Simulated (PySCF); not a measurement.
# [RaH3(NH3)]−: other functionals and bases at one geometry

An exercise on one series of results from a longer session: the logs are not shown, and one member is left open.

The runs use PySCF 2.14.0; several levels, as the steps say, no spin–orbit coupling.

1 further run of the same task is left out (for a known fault of the program).

**Where the work starts**

8 atoms, charge -1, spin multiplicity 1.

Bond lengths: Ra1–H2 2.598 Å, Ra1–H3 2.598 Å, Ra1–H4 2.598 Å, Ra1–N5 2.942 Å, N5–H6 1.019 Å, N5–H7 1.019 Å, N5–H8 1.019 Å. Angles: H2–Ra1–H3 119.9°, H2–Ra1–H4 119.9°, H2–Ra1–N5 88.0°, H3–Ra1–H4 119.9°, H3–Ra1–N5 88.0°, H4–Ra1–N5 88.0°, Ra1–N5–H6 111.5°, Ra1–N5–H7 111.5°, Ra1–N5–H8 111.5°, H6–N5–H7 107.4°, H6–N5–H8 107.4°, H7–N5–H8 107.4°.

Geometry (Å):

```xyz
8

Ra    0.3273   -0.3273    0.3273
H     1.3345    1.8456    1.3345
H    -1.8456   -1.3345    1.3345
H     1.3345   -1.3345   -1.8456
N    -1.3714    1.3714   -1.3714
H    -1.9742    1.9742   -0.8130
H    -0.8130    1.9742   -1.9742
H    -1.9742    0.8130   -1.9742
```

Formal oxidation states: Ra +2. An earlier session relaxed this geometry at PBE0, Ra CRENBL with ECP78, H def2-SVP, N def2-SVP (singlet, point group C3v).

At PBE0 on the finer grid: E = -82.277785 Eh, HOMO -0.98 eV, LUMO 2.40 eV, Mulliken charge on Ra1 +0.14 e, largest force component 0.015 eV/Å. 

Levels to run: wB97X; CAM-B3LYP; PBE0, TZVP. Hardware: 2 threads of Intel Xeon 6975P-C (Granite Rapids), shared host.

The first run:

Contents of run.py (the lines that set the calculation):

```python
mol = gto.M(atom='''
Ra     0.32732    -0.32732     0.32732
H      1.33449     1.84561     1.33449
H     -1.84561    -1.33449     1.33449
H      1.33449    -1.33449    -1.84561
N     -1.37141     1.37141    -1.37141
H     -1.97418     1.97418    -0.81297
H     -0.81297     1.97418    -1.97418
H     -1.97418     0.81297    -1.97418''',
    basis={'Ra': 'CRENBL', 'H': 'def2-SVP', 'N': 'def2-SVP'},
    ecp={'Ra': 'CRENBL'},
    charge=-1, spin=0)
mf = dft.RKS(mol, xc='WB97X')
mf.grids.atom_grid = (75, 302)
mf = mf.density_fit()  # fitting sets: Ra AutoAux, H def2-universal-JKFIT, N def2-universal-JKFIT
mf.conv_tol = 1e-08; mf.max_cycle = 55
mf.kernel(dm0)  # dm0: the density of the relaxed state
```

Launch:

```console
OMP_NUM_THREADS=2 python run.py
```

Among the steps run: wB97X; CAM-B3LYP; PBE0, TZVP.

One table of the session follows, with a row left open; its other results are not shown here.

| level | HOMO (eV) | gap (eV) | charge on Ra1 (e) | dipole (D) | largest force component (eV/Å) |
| --- | --- | --- | --- | --- | --- |
| PBE0 (relaxed here) | -0.98 | 3.38 | 0.14 | 2.79 | 0.02 |
| wB97X | -3.29 | 6.82 | 0.09 | 2.78 | 0.06 |
| CAM-B3LYP | ? | ? | ? | ? | ? |
| PBE0, TZVP | -1.03 | 3.39 | 0.46 | 2.54 | 0.26 |

**Question.** Estimate the row for CAM-B3LYP.

The run gave: HOMO (eV): -2.27; gap (eV): 5.09; charge on Ra1 (e): 0.13; dipole (D): 2.83; largest force component (eV/Å): 0.04. In the column «HOMO (eV)» it lies between wB97X (-3.29) and PBE0, TZVP (-1.03).

The dipole of a charged species depends on the origin, so these sizes hold for this origin alone.

In one basis the HOMO–LUMO gap runs from 3.38 eV (PBE0) to 6.82 eV (wB97X). The largest leftover force, 0.26 eV/Å with PBE0, TZVP, stands at a geometry relaxed at another level. Total energies of different levels can't be compared.

Time and hardware: 5 timed runs behind this (inputs of 8 atoms) took 3.1 to 23 s of wall time each (median 6.3 s), on 2 threads of Intel Xeon 6975P-C (Granite Rapids). The machines were shared with other jobs, which can slow a run.
